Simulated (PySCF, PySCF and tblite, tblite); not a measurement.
**C6H10S2: a path driven as rotation about a bond, and NMR exchange**

Aim: the barrier and rate of rotation about a bond in C6H10S2 (`CCC#CCSSC`), and what it does to NMR lines.

Programs: PySCF 2.14.0 with density-fitted response routines of our own, and tblite 0.8.0. All values are computed, except where a source is named. Atoms count from 0 throughout.

## (1) The starting structure

18 atoms, charge 0, multiplicity 1; geometry from: force field or distance geometry start.

Bonds of the start (Å): C0–C1 1.52, C0–H10 1.10, C0–H8 1.09, C0–H9 1.10, C1–C2 1.49, C1–H11 1.08, C1–H12 1.09, C2–C3 1.19, C3–C4 1.48, C4–H13 1.11, C4–H14 1.09, C4–S5 1.81, C7–H15 1.10, C7–H16 1.10, C7–H17 1.08, S5–S6 2.06, S6–C7 1.81.

## (2) GFN2-xTB relaxation, start minimum

Job settings and geometry (Å):

```
{"job": {"xc": "GFN2-xTB", "basis": "xTB", "kind": "relax"}, "charge": 0, "multiplicity": 1}
C     -1.386800     2.018300    -0.273600
C     -1.210700     1.178200    -1.529000
C     -0.388400    -0.023000    -1.231100
C      0.266100    -0.986500    -1.012500
C      1.075700    -2.191200    -0.735400
S      2.387000    -1.904900     0.484700
S      1.390200    -1.969000     2.282000
C      0.864700    -0.250400     2.505900
H     -0.427600     2.353400     0.129200
H     -2.000000     2.905900    -0.498200
H     -1.910900     1.455700     0.512900
H     -0.723300     1.770400    -2.294800
H     -2.190400     0.875300    -1.898000
H      1.573500    -2.497700    -1.674200
H      0.449200    -3.021900    -0.422600
H      0.411400    -0.145200     3.507200
H      0.102500     0.017900     1.766700
H      1.709000     0.421300     2.432600
```

Started as:

```bash
OMP_NUM_THREADS=1 python ens_run.py task.json out
```

The driver reads the study from task.json and runs its stages one after another.

What it wrote:

```text
step      E/eV     max force
  0    -663.55149    2.659
  1    -663.45565    6.033
  2    -663.64088    0.499
  3    -663.64945    0.224
  4    -663.65680    0.335
  5    -663.66111    0.190
  6    -663.66440    0.162
  7    -663.66638    0.126
  8    -663.66731    0.098
  9    -663.66782    0.078
 10    -663.66823    0.061
 11    -663.66852    0.046
 12    -663.66872    0.031
 13    -663.66887    0.043
 14    -663.66905    0.045
 15    -663.66926    0.049
 16    -663.66945    0.041
 17    -663.66960    0.026
 18    -663.66972    0.028
 19    -663.66985    0.032
 20    -663.67000    0.037
 21    -663.67015    0.028
 22    -663.67025    0.025
 23    -663.67032    0.021
 24    -663.67038    0.019
 25    -663.67045    0.021
 26    -663.67053    0.027
 27    -663.67062    0.026
 28    -663.67072    0.030
 29    -663.67085    0.036
 30    -663.67100    0.034
 31    -663.67114    0.031
 32    -663.67125    0.029
 33    -663.67135    0.031
 34    -663.67148    0.029
 35    -663.67163    0.039
 36    -663.67175    0.032
 37    -663.67184    0.025
 38    -663.67190    0.023
 39    -663.67197    0.034
 40    -663.67207    0.037
 41    -663.67215    0.025
 42    -663.67223    0.020
 43    -663.67229    0.021
 44    -663.67237    0.032
 45    -663.67247    0.032
 46    -663.67257    0.024
 47    -663.67266    0.022
 48    -663.67275    0.031
 49    -663.67283    0.034
 50    -663.67291    0.025
 51    -663.67297    0.018
 52    -663.67301    0.018
 53    -663.67305    0.020
 54    -663.67308    0.017
 55    -663.67312    0.016
 56    -663.67316    0.020
 57    -663.67321    0.026
 58    -663.67326    0.022
 59    -663.67329    0.012
 60    -663.67331    0.012
 61    -663.67333    0.015
 62    -663.67335    0.017
 63    -663.67337    0.012
 64    -663.67339    0.010
 65    -663.67341    0.011
 66    -663.67344    0.025
 67    -663.67347    0.052
 68    -663.67351    0.023
 69    -663.67355    0.025
 70    -663.67358    0.016
 71    -663.67361    0.020
 72    -663.67365    0.022
 73    -663.67368    0.017
 74    -663.67370    0.009
 75    -663.67371    0.010
 76    -663.67373    0.018
 77    -663.67375    0.020
 78    -663.67377    0.013
 79    -663.67378    0.009
 80    -663.67379    0.012
 81    -663.67381    0.018
 82    -663.67383    0.021
 83    -663.67386    0.015
 84    -663.67389    0.012
 85    -663.67391    0.014
 86    -663.67394    0.015
 87    -663.67396    0.010
 88    -663.67396    0.005
 89    -663.67397    0.005
 90    -663.67397    0.007
 91    -663.67398    0.008
 92    -663.67398    0.008
 93    -663.67399    0.008
 94    -663.67399    0.005
 95    -663.67400    0.005
 96    -663.67400    0.004
 97    -663.67400    0.004
 98    -663.67400    0.004
 99    -663.67401    0.006
100    -663.67401    0.009
101    -663.67402    0.008
102    -663.67403    0.005
103    -663.67403    0.005
104    -663.67404    0.009
105    -663.67405    0.013
106    -663.67407    0.011
107    -663.67408    0.008
108    -663.67409    0.008
109    -663.67411    0.013
110    -663.67413    0.018
111    -663.67415    0.017
112    -663.67417    0.010
113    -663.67419    0.009
114    -663.67420    0.010
115    -663.67421    0.011
116    -663.67422    0.006
117    -663.67422    0.003
```

The energy fell by 0.123 eV, and the atoms moved 0.12 Å (root mean square).

## (3) Relaxed scan, rotation

Job settings and geometry (Å):

```
{"job": {"xc": "GFN2-xTB", "basis": "xTB", "coordinate": [["t", [4, 5, 6, 7], 1.0]], "kind": "drive"}, "charge": 0, "multiplicity": 1}
C     -1.371039     1.968405    -0.190710
C     -1.183383     1.149193    -1.468592
C     -0.391095    -0.041437    -1.230779
C      0.247694    -1.040999    -1.048251
C      1.045284    -2.207185    -0.784528
S      2.340934    -1.895193     0.507660
S      1.278903    -1.902315     2.228969
C      0.834933    -0.143863     2.426939
H     -0.408505     2.293992     0.199149
H     -1.974826     2.849123    -0.397329
H     -1.873831     1.377080     0.572260
H     -0.684009     1.757365    -2.228679
H     -2.159151     0.847428    -1.861199
H      1.612619    -2.503471    -1.667260
H      0.437753    -3.040572    -0.430625
H      0.264578    -0.075763     3.346870
H      0.232930     0.166095     1.579559
H      1.741452     0.448434     2.498289
```

What it wrote:

```text
point  coordinate     E/eV
  0    -76.600     -663.65136
  1    -61.900     -663.58756
  2    -47.100     -663.49039
  3    -32.100     -663.37660
  4    -16.600     -663.29547
  5     -1.000     -663.27441
  6     14.400     -663.31560
  7     29.700     -663.40237
  8     44.700     -663.50070
  9     59.400     -663.57818
 10     74.100     -663.61878
 11     88.700     -663.62018
```

The highest point is number 5, 8.7 kcal/mol above the first.

## (4) Nudged elastic band, leg 1

Changed since step 3:

```diff
@@ -1,2 +1,2 @@
-{"job": {"xc": "GFN2-xTB", "basis": "xTB", "coordinate": [["t", [4, 5, 6, 7], 1.0]], "kind": "drive"}, "charge": 0, "multiplicity": 1}
+{"job": {"xc": "GFN2-xTB", "basis": "xTB", "kind": "neb"}, "charge": 0, "multiplicity": 1}
 C     -1.371039     1.968405    -0.190710
```

What it wrote:

```text
image   E - E0 / eV
  0       0.0000
  1       0.0363
  2       0.1424
  3       0.3998
  4       0.1724
  5       0.0562
  6       0.0465
```

The highest point is number 3, 9.2 kcal/mol above the first.

## (5) Saddle search, leg 1

Job settings and geometry (Å):

```
{"job": {"xc": "GFN2-xTB", "basis": "xTB", "kind": "saddle"}, "charge": 0, "multiplicity": 1}
C     -1.302193     2.143437    -0.354852
C     -1.004501     1.339445    -1.621850
C     -0.313258     0.106244    -1.306521
C      0.216152    -0.928747    -1.007863
C      0.935637    -2.112205    -0.618813
S      2.623108    -1.720766     0.017470
S      2.379619    -0.901488     1.935720
C      0.591334    -0.676217     2.166004
H     -0.377793     2.406704     0.155257
H     -1.829977     3.059802    -0.608167
H     -1.921522     1.564351     0.327771
H     -0.382147     1.929599    -2.300399
H     -1.937909     1.097506    -2.138615
H      1.150887    -2.739399    -1.485609
H      0.395704    -2.696428     0.126971
H      0.506331    -0.150475     3.111871
H      0.098602    -1.641381     2.239588
H      0.171926    -0.079980     1.362036
```

What it wrote:

```text
step      E/eV     max force
  0    -663.27441   0.0416
  1    -663.27460   0.0615
  2    -663.27415   0.0721
  3    -663.27457   0.0344
  4    -663.27366   0.0804
  5    -663.27457   0.0235
  6    -663.27469   0.0037
  7    -663.27469   0.0010
lowest wavenumbers (cm-1): -115.4 19.4 54.3 85.6 136.2 184.9
```

Point group C1; 1 imaginary mode, 115i cm⁻¹, carried by S6, C7, S5. It was not shown to link both ends.

## (6) Saddle search, leg 1

Job settings and geometry (Å):

```
{"job": {"xc": "GFN2-xTB", "basis": "xTB", "kind": "saddle"}, "charge": 0, "multiplicity": 1}
C     -1.290682     2.165330    -0.355867
C     -0.979934     1.370520    -1.624772
C     -0.317958     0.121844    -1.307213
C      0.198947    -0.921148    -1.014609
C      0.918695    -2.103431    -0.622575
S      2.610679    -1.710859     0.001958
S      2.367951    -0.817522     1.890199
C      0.575677    -0.741226     2.179840
H     -0.370398     2.418443     0.165352
H     -1.811305     3.086151    -0.605704
H     -1.918989     1.583217     0.315128
H     -0.325984     1.953289    -2.279565
H     -1.902274     1.154270    -2.171552
H      1.127872    -2.738774    -1.485209
H      0.388321    -2.682917     0.134614
H      0.475393    -0.171750     3.098228
H      0.171319    -1.739196     2.320958
H      0.082671    -0.226240     1.360790
```

What it wrote:

```text
step      E/eV     max force
  0    -663.27441   0.0426
  1    -663.27454   0.0413
  2    -663.27461   0.0216
  3    -663.27467   0.0047
  4    -663.27467   0.0158
  5    -663.27469   0.0022
lowest wavenumbers (cm-1): -115.3 17.5 54.3 85.6 136.0 185.5
```

Point group C1; 1 imaginary mode, 115i cm⁻¹, carried by S6, C7, S5. It was not shown to link both ends.

## (7) Shieldings, start: PBE0/pcSseg-1

Job settings and geometry (Å):

```
{"job": {"kind": "nmr", "xc": "PBE0", "basis": "pcSseg-1", "pop": false}, "charge": 0, "multiplicity": 1}
C     -1.371039     1.968405    -0.190710
C     -1.183383     1.149193    -1.468592
C     -0.391095    -0.041437    -1.230779
C      0.247694    -1.040999    -1.048251
C      1.045284    -2.207185    -0.784528
S      2.340934    -1.895193     0.507660
S      1.278903    -1.902315     2.228969
C      0.834933    -0.143863     2.426939
H     -0.408505     2.293992     0.199149
H     -1.974826     2.849123    -0.397329
H     -1.873831     1.377080     0.572260
H     -0.684009     1.757365    -2.228679
H     -2.159151     0.847428    -1.861199
H      1.612619    -2.503471    -1.667260
H      0.437753    -3.040572    -0.430625
H      0.264578    -0.075763     3.346870
H      0.232930     0.166095     1.579559
H      1.741452     0.448434     2.498289
```

What it wrote:

```text
coarse grid: 15968 points
cycle   1  E = -1030.2529068222  dE =  8.852e-01  |g| = 3.934e-01  |ddm| = 4.341e+00
cycle   2  E = -1030.2592500935  dE = -6.343e-03  |g| = 3.640e-01  |ddm| = 9.637e-01
cycle   3  E = -1030.2923685614  dE = -3.312e-02  |g| = 8.993e-02  |ddm| = 4.569e-01
cycle   4  E = -1030.2938188049  dE = -1.450e-03  |g| = 5.433e-02  |ddm| = 1.223e-01
cycle   5  E = -1030.2945136353  dE = -6.948e-04  |g| = 1.135e-02  |ddm| = 4.950e-02
cycle   6  E = -1030.2945443107  dE = -3.068e-05  |g| = 3.345e-03  |ddm| = 1.830e-02
cycle   7  E = -1030.2945471081  dE = -2.797e-06  |g| = 7.609e-04  |ddm| = 4.381e-03
final grid: 144464 points
cycle   8  E = -1030.3484020758  dE = -3.240e-05  |g| = 9.484e-03  |ddm| = 4.183e-02
cycle   9  E = -1030.3483895013  dE =  1.257e-05  |g| = 1.169e-02  |ddm| = 2.064e-02
cycle  10  E = -1030.3484246564  dE = -3.516e-05  |g| = 8.771e-04  |ddm| = 1.237e-02
cycle  11  E = -1030.3484248469  dE = -1.905e-07  |g| = 3.112e-04  |ddm| = 1.231e-03
cycle  12  E = -1030.3484248638  dE = -1.691e-08  |g| = 1.633e-04  |ddm| = 3.682e-04
cycle  13  E = -1030.3484248703  dE = -6.497e-09  |g| = 3.425e-05  |ddm| = 1.588e-04
cycle  14  E = -1030.3484248706  dE = -2.772e-10  |g| = 6.844e-06  |ddm| = 3.900e-05
converged SCF energy = -1030.3484248706

GIAO shielding tensors (ppm)
atom      isotropic    diamagn.    paramagn.     s11        s22        s33       span
  0 C      171.548     248.769     -77.221    163.407    167.043    184.194     20.787
  1 C      171.134     251.714     -80.579    161.006    171.453    180.945     19.939
  2 C       94.677     265.108    -170.431      7.759     20.006    256.266    248.507
  3 C      100.309     263.992    -163.684      6.162     26.489    268.275    262.113
  4 C      149.330     253.147    -103.817    127.193    145.780    175.018     47.825
  5 S      394.081    1055.279    -661.198    274.815    351.158    556.270    281.456
  6 S      463.839    1055.146    -591.307    312.023    375.612    703.882    391.859
  7 C      157.492     252.115     -94.623    129.737    158.250    184.490     54.753
  8 H       30.471      31.339      -0.868     26.842     29.408     35.164      8.321
  9 H       30.614      28.333       2.281     26.079     27.616     38.147     12.068
 10 H       30.499      31.169      -0.670     27.004     29.332     35.161      8.157
 11 H       29.294      29.270       0.024     23.970     28.101     35.811     11.841
 12 H       29.275      29.042       0.233     23.848     28.084     35.893     12.045
 13 H       28.532      28.958      -0.425     22.292     27.308     35.997     13.705
 14 H       28.327      29.573      -1.245     23.349     28.070     33.563     10.214
 15 H       30.046      29.917       0.129     25.342     26.803     37.992     12.650
 16 H       28.066      33.103      -5.037     19.954     28.059     36.186     16.232
 17 H       29.241      30.233      -0.992     25.123     27.586     35.015      9.891
```

Run time: 27 s. Hardware: 1 thread of Arm Neoverse V2, shared host; peak memory 0.84 GiB.

Key values: HOMO -6.67 eV, LUMO -0.15 eV; dipole 2.67 D.

## (8) Shieldings, saddle of leg 1: PBE0/pcSseg-1

Job settings and geometry (Å):

```
{"job": {"kind": "nmr", "xc": "PBE0", "basis": "pcSseg-1", "pop": false}, "charge": 0, "multiplicity": 1}
C     -1.281767     2.189371    -0.388687
C     -1.032075     1.342605    -1.637861
C     -0.337397     0.115446    -1.307024
C      0.207289    -0.909773    -1.001977
C      0.946081    -2.081039    -0.612035
S      2.632598    -1.670718     0.013971
S      2.380224    -0.859153     1.935745
C      0.585516    -0.761350     2.203383
H     -0.339771     2.441415     0.093924
H     -1.790914     3.111892    -0.657510
H     -1.900806     1.646764     0.323386
H     -0.426096     1.905021    -2.353913
H     -1.983196     1.093595    -2.117754
H      1.162183    -2.710173    -1.477119
H      0.422768    -2.668507     0.142815
H      0.479922    -0.192835     3.121924
H      0.166360    -1.754474     2.338532
H      0.109080    -0.238086     1.380198
```

What it wrote:

```text
coarse grid: 15968 points
cycle   1  E = -1030.2334473726  dE =  8.523e-01  |g| = 3.936e-01  |ddm| = 4.317e+00
cycle   2  E = -1030.2404431967  dE = -6.996e-03  |g| = 3.636e-01  |ddm| = 1.102e+00
cycle   3  E = -1030.2726022197  dE = -3.216e-02  |g| = 1.093e-01  |ddm| = 5.033e-01
cycle   4  E = -1030.2749352311  dE = -2.333e-03  |g| = 5.554e-02  |ddm| = 1.237e-01
cycle   5  E = -1030.2756599717  dE = -7.247e-04  |g| = 9.318e-03  |ddm| = 5.110e-02
cycle   6  E = -1030.2756808732  dE = -2.090e-05  |g| = 2.855e-03  |ddm| = 1.543e-02
cycle   7  E = -1030.2756829043  dE = -2.031e-06  |g| = 8.438e-04  |ddm| = 4.324e-03
final grid: 144464 points
cycle   8  E = -1030.3297682437  dE = -4.366e-05  |g| = 9.305e-03  |ddm| = 4.258e-02
cycle   9  E = -1030.3297564264  dE =  1.182e-05  |g| = 1.140e-02  |ddm| = 2.050e-02
cycle  10  E = -1030.3297899211  dE = -3.349e-05  |g| = 1.111e-03  |ddm| = 1.264e-02
cycle  11  E = -1030.3297902245  dE = -3.034e-07  |g| = 3.828e-04  |ddm| = 1.482e-03
cycle  12  E = -1030.3297902522  dE = -2.767e-08  |g| = 1.836e-04  |ddm| = 4.645e-04
cycle  13  E = -1030.3297902604  dE = -8.249e-09  |g| = 4.195e-05  |ddm| = 1.942e-04
cycle  14  E = -1030.3297902609  dE = -4.281e-10  |g| = 7.002e-06  |ddm| = 4.660e-05
converged SCF energy = -1030.3297902609

GIAO shielding tensors (ppm)
atom      isotropic    diamagn.    paramagn.     s11        s22        s33       span
  0 C      171.254     249.046     -77.792    160.871    166.389    186.502     25.632
  1 C      171.137     252.818     -81.681    161.361    171.152    180.898     19.537
  2 C       89.310     266.055    -176.745      4.789     19.189    243.953    239.164
  3 C      100.647     266.406    -165.758      8.939     23.294    269.710    260.771
  4 C      161.519     250.242     -88.723    147.091    162.752    174.715     27.623
  5 S      439.460    1053.853    -614.393    303.657    411.021    603.702    300.045
  6 S      516.797    1053.686    -536.889    305.342    483.366    761.683    456.341
  7 C      168.743     252.173     -83.430    156.978    164.460    184.791     27.813
  8 H       30.353      31.425      -1.072     26.479     29.522     35.058      8.579
  9 H       30.561      28.277       2.284     25.917     27.512     38.254     12.337
 10 H       30.537      31.472      -0.934     27.058     29.235     35.319      8.261
 11 H       29.233      29.287      -0.054     23.973     28.125     35.601     11.628
 12 H       29.341      29.308       0.033     23.838     28.006     36.180     12.342
 13 H       28.513      27.723       0.790     21.526     27.432     36.581     15.055
 14 H       28.092      30.028      -1.937     23.779     26.978     33.518      9.739
 15 H       29.741      29.509       0.232     25.088     26.471     37.665     12.578
 16 H       29.139      30.530      -1.391     24.701     26.624     36.093     11.391
 17 H       27.978      33.427      -5.449     20.633     27.065     36.236     15.602
```

Wall time 34 s (1 thread of Arm Neoverse V2, shared host); peak memory 0.93 GiB.

Key values: HOMO -5.65 eV, LUMO -0.56 eV; dipole 3.43 D.

Orbitals, density, ELF and potential are computed afterwards from the orbital file.

Frontier orbitals at PBE0/pcSseg-1, with the share of their density that lies nearest to each atom:

```csv
orbital,energy (eV),lies on
HOMO,-5.65,"S5, S6 about 44 % each"
LUMO,-0.56,"S5, S6 about 41 % each"
```

ELF in a plane through or near 10 of the atoms.

Values, 10 rows by 14 columns:
```
0.00 0.00 0.00 0.00 0.00 0.00 0.00 0.00 0.00 0.00 0.00 0.00 0.00 0.00
0.00 0.00 0.00 0.00 0.00 0.00 0.00 0.00 0.04 0.09 0.00 0.00 0.00 0.00
0.00 0.00 0.00 0.00 0.00 0.00 0.00 0.05 0.99 0.99 0.10 0.00 0.00 0.00
0.00 0.00 0.58 0.65 0.23 0.17 0.01 0.55 0.67 0.46 0.20 0.23 0.03 0.00
0.00 0.01 0.99 1.00 0.64 0.53 0.01 0.78 0.94 0.59 0.33 0.46 0.07 0.00
0.00 0.00 0.01 0.13 0.71 0.60 0.64 0.68 0.10 0.11 0.11 0.07 0.00 0.00
0.00 0.00 0.01 0.31 0.61 0.84 0.26 0.21 0.89 0.31 0.28 0.39 0.02 0.00
0.00 0.00 0.00 0.02 0.04 0.09 0.56 0.47 0.42 0.99 0.31 0.02 0.00 0.00
0.00 0.00 0.00 0.00 0.00 0.00 0.01 0.00 0.08 0.85 0.10 0.00 0.00 0.00
0.00 0.00 0.00 0.00 0.00 0.00 0.00 0.00 0.00 0.00 0.00 0.00 0.00 0.00
```
The map spans 12.2 Å across and 10.5 Å up, centred on the molecule. Atoms in the plane (x, y in Å): C0 (-2.5, 0.7), C1 (-2.2, -0.8), C2 (-0.8, -1.1), C3 (0.4, -1.3), C4 (1.8, -1.6), C7 (1.8, 1.6), H9 (-3.5, 1.0), H13 (2.0, -2.6), H15 (1.7, 2.7), H17 (0.8, 1.1).

On the surface of density 0.002 e/bohr³ the electrostatic potential runs from -1.17 V near S5 to 1.14 V near H14.

(Part 1 of 2 ends here.)
